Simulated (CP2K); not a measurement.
**IPEA1-xTB run of C2H6OSSi (SMILES C[SiH](S)C=O)**

What is the energy change on altering one bond length of C2H6OSSi at IPEA1-xTB? 

Program for the calculation: CP2K 2026.2.

2 further runs of the same task are left out: 2 set aside as unsound or not needed.

## (1) The structure to begin with

The species is C2H6OSSi (11 atoms), meant as a singlet with charge 0. As SMILES, `C[SiH](S)C=O`. The shape is that of a GFN2-xTB optimisation. This is one conformer, not always the lowest.

Bond lengths: C1–Si2 1.892 Å, Si2–S3 2.163 Å, Si2–C4 1.925 Å, C4–O5 1.204 Å, C1–H6 1.087 Å, C1–H7 1.089 Å, C1–H8 1.086 Å, Si2–H9 1.456 Å, S3–H10 1.326 Å, C4–H11 1.111 Å. Some angles: C1–Si2–S3 111.8°, C1–Si2–C4 109.7°, S3–Si2–C4 105.2°, Si2–C4–O5 123.3°, C1–Si2–H9 116.8°, S3–Si2–H9 103.1°, C4–Si2–H9 109.5°, Si2–C1–H6 111.8°, Si2–C1–H7 110.7°, Si2–C1–H8 110.9°.

## (2) The energy at IPEA1-xTB

molecule.xyz reads:

```xyz
11

C     -1.363710     0.773810    -0.165380
Si     0.454070     0.452550     0.250470
S      0.683570    -0.467840     2.194590
C      1.190160    -0.815250    -0.996600
O      0.519430    -1.436160    -1.780880
H     -1.897100     1.215950     0.672630
H     -1.866400    -0.153800    -0.433110
H     -1.454020     1.447670    -1.012810
H      1.325440     1.616770     0.331050
H      0.124830    -1.629990     1.886800
H      2.283740    -1.003710    -0.946750
```

job.inp reads:

```
&GLOBAL
 PROJECT_NAME job
 RUN_TYPE ENERGY
 PRINT_LEVEL MEDIUM
&END

&FORCE_EVAL
 METHOD QS
 &DFT
  # Quickstep
  &QS
   METHOD XTB
   EPS_DEFAULT 1.0E-10
   &XTB
    GFN_TYPE TBLITE
    &TBLITE
     METHOD IPEA1
    &END
    CHECK_ATOMIC_CHARGES F
   &END
  &END
  &POISSON
   PERIODIC NONE
   POISSON_SOLVER ANALYTIC
  &END
  &SCF
   SCF_GUESS ATOMIC
   EPS_SCF 1.0E-06
   MAX_SCF 150
   ADDED_MOS 2
   &DIAGONALIZATION
    ALGORITHM STANDARD
   &END
   &MIXING
    METHOD DIRECT_P_MIXING
    ALPHA 0.4
   &END
   &SMEAR ON
    METHOD FERMI_DIRAC
    ELECTRONIC_TEMPERATURE [K] 300
   &END
  &END
  # extra output
  &PRINT
   &MOMENTS
    PERIODIC F
    REFERENCE COM
    MAX_MOMENT 1
   &END
   &MO ON
    ENERGIES T
    OCCUPATION_NUMBERS T
    NDIGITS 6
    &EACH
     QS_SCF 0
    &END
    ADD_LAST NUMERIC
   &END
   &HIRSHFELD OFF
   &END
  &END
 &END
 &SUBSYS
  &CELL
   ABC 16.2 15.2 16
   PERIODIC NONE
  &END
  &TOPOLOGY
   COORD_FILE_NAME molecule.xyz
   COORD_FILE_FORMAT XYZ
   &CENTER_COORDINATES
   &END
  &END
 &END
&END
```

On the command line:

```console
$ OMP_NUM_THREADS=1 cp2k.psmp job.inp > job.out
```

What it wrote:

```text
CP2K| version string:                                       CP2K version 2026.2
[...]
 GLOBAL| Method name                                                        CP2K
[...]
 GLOBAL| Run type                                                         ENERGY
[...]
                             - Atoms:                                         11
[...]
                             - Spherical basis functions:                     45
[...]
 Number of electrons:                                                         30
[...]
  *** SCF run converged in    17 steps ***
[...]
  Fermi energy:                                                -0.31365553612429
[...]
 TB_DIPOLE| Moment [Debye]         -0.49998468       0.98479537       0.97926089
 TB_DIPOLE| Derivative [a.u.]       0.00000000       0.00000000       0.00000000
[...]
 ENERGY| Total FORCE_EVAL ( QS ) energy [hartree]            -18.580884662114080
[...]
```

Run time: 1.2 s. Hardware: 1 thread of AMD EPYC 7R43 (Zen 3), shared host; peak memory 0.19 GiB.

## (3) The distorted shape

molecule.xyz reads:

```xyz
11

C     -1.290102     0.647032    -0.290085
Si     0.527678     0.325772     0.125765
S      0.757178    -0.594618     2.069885
C      1.190160    -0.815250    -0.996600
O      0.519430    -1.436160    -1.780880
H     -1.823492     1.089172     0.547925
H     -1.792792    -0.280578    -0.557815
H     -1.380412     1.320892    -1.137515
H      1.399048     1.489992     0.206345
H      0.198438    -1.756768     1.762095
H      2.283740    -1.003710    -0.946750
```

mol.inp reads:

```
&GLOBAL
 PROJECT mol
 RUN_TYPE ENERGY
 PRINT_LEVEL MEDIUM
&END GLOBAL

&FORCE_EVAL
 METHOD QUICKSTEP
 &DFT
  # Quickstep
  &QS
   METHOD XTB
   EPS_DEFAULT 1.0E-10
   &XTB
    GFN_TYPE TBLITE
    &TBLITE
     METHOD IPEA1
    &END TBLITE
    CHECK_ATOMIC_CHARGES F
   &END XTB
  &END QS
  # isolated system
  &POISSON
   PERIODIC NONE
   POISSON_SOLVER ANALYTIC
  &END POISSON
  # self-consistent field
  &SCF
   SCF_GUESS ATOMIC
   EPS_SCF 1.0E-06
   MAX_SCF 150
   ADDED_MOS 2
   &DIAGONALIZATION
    ALGORITHM STANDARD
   &END DIAGONALIZATION
   &MIXING
    METHOD DIRECT_P_MIXING
    ALPHA 0.4
   &END MIXING
   &SMEAR ON
    METHOD FERMI_DIRAC
    ELECTRONIC_TEMPERATURE [K] 300
   &END SMEAR
  &END SCF
  &PRINT
   &MOMENTS
    PERIODIC F
    REFERENCE COM
    MAX_MOMENT 1
   &END MOMENTS
   &MO ON
    ENERGIES T
    OCCUPATION_NUMBERS T
    NDIGITS 6
    &EACH
     QS_SCF 0
    &END EACH
    ADD_LAST NUMERIC
   &END MO
   &HIRSHFELD OFF
   &END HIRSHFELD
  &END PRINT
 &END DFT
 # atoms, cell and kinds
 &SUBSYS
  &CELL
   ABC 16.1 15.2 15.9
   PERIODIC NONE
  &END CELL
  &TOPOLOGY
   COORD_FILE_NAME molecule.xyz
   COORD_FILE_FORMAT XYZ
   &CENTER_COORDINATES
   &END CENTER_COORDINATES
  &END TOPOLOGY
 &END SUBSYS
&END FORCE_EVAL
```

On the command line:

```console
$ OMP_NUM_THREADS=1 cp2k.psmp -i mol.inp > mol.out 2>&1
```

What it wrote:

```text
CP2K| version string:                                       CP2K version 2026.2
[...]
 GLOBAL| Method name                                                        CP2K
[...]
 GLOBAL| Run type                                                         ENERGY
[...]
                             - Atoms:                                         11
[...]
                             - Spherical basis functions:                     45
[...]
 Number of electrons:                                                         30
[...]
  *** SCF run converged in    17 steps ***
[...]
  Fermi energy:                                                -0.32274675003750
[...]
 TB_DIPOLE| Moment [Debye]         -0.38977895       0.84778893       0.91621991
 TB_DIPOLE| Derivative [a.u.]       0.00000000       0.00000000       0.00000000
[...]
 ENERGY| Total FORCE_EVAL ( QS ) energy [hartree]            -18.564913017374305
[...]
```

Run time: 1.2 s. Hardware: 1 thread of AMD EPYC 7R43 (Zen 3), shared host; peak memory 0.19 GiB.

## (4) What came out

Level: IPEA1-xTB.

| quantity | value |
| --- | --- |
| first shape: total energy | -18.58088 Eh |
| first shape: dipole moment (from atomic charges alone) | 1.48 D |
| first shape: HOMO energy | -10.67 eV |
| first shape: LUMO energy | -7.64 eV |
| first shape: HOMO–LUMO gap | 3.03 eV |
| distorted shape: total energy | -18.56491 Eh |
| distorted shape: dipole moment (from atomic charges alone) | 1.31 D |
| distorted shape: HOMO energy | -10.73 eV |
| distorted shape: LUMO energy | -7.89 eV |
| distorted shape: HOMO–LUMO gap | 2.85 eV |
| energy change with the Si2–C4 bond shortened from 1.925 to 1.732 Å | 0.435 eV |

What this shows: With the Si2–C4 bond shortened from 1.925 to 1.732 Å the energy rises by 0.43 eV (10.0 kcal/mol). The first shape isn't relaxed at this level, so the change isn't measured from a minimum. 
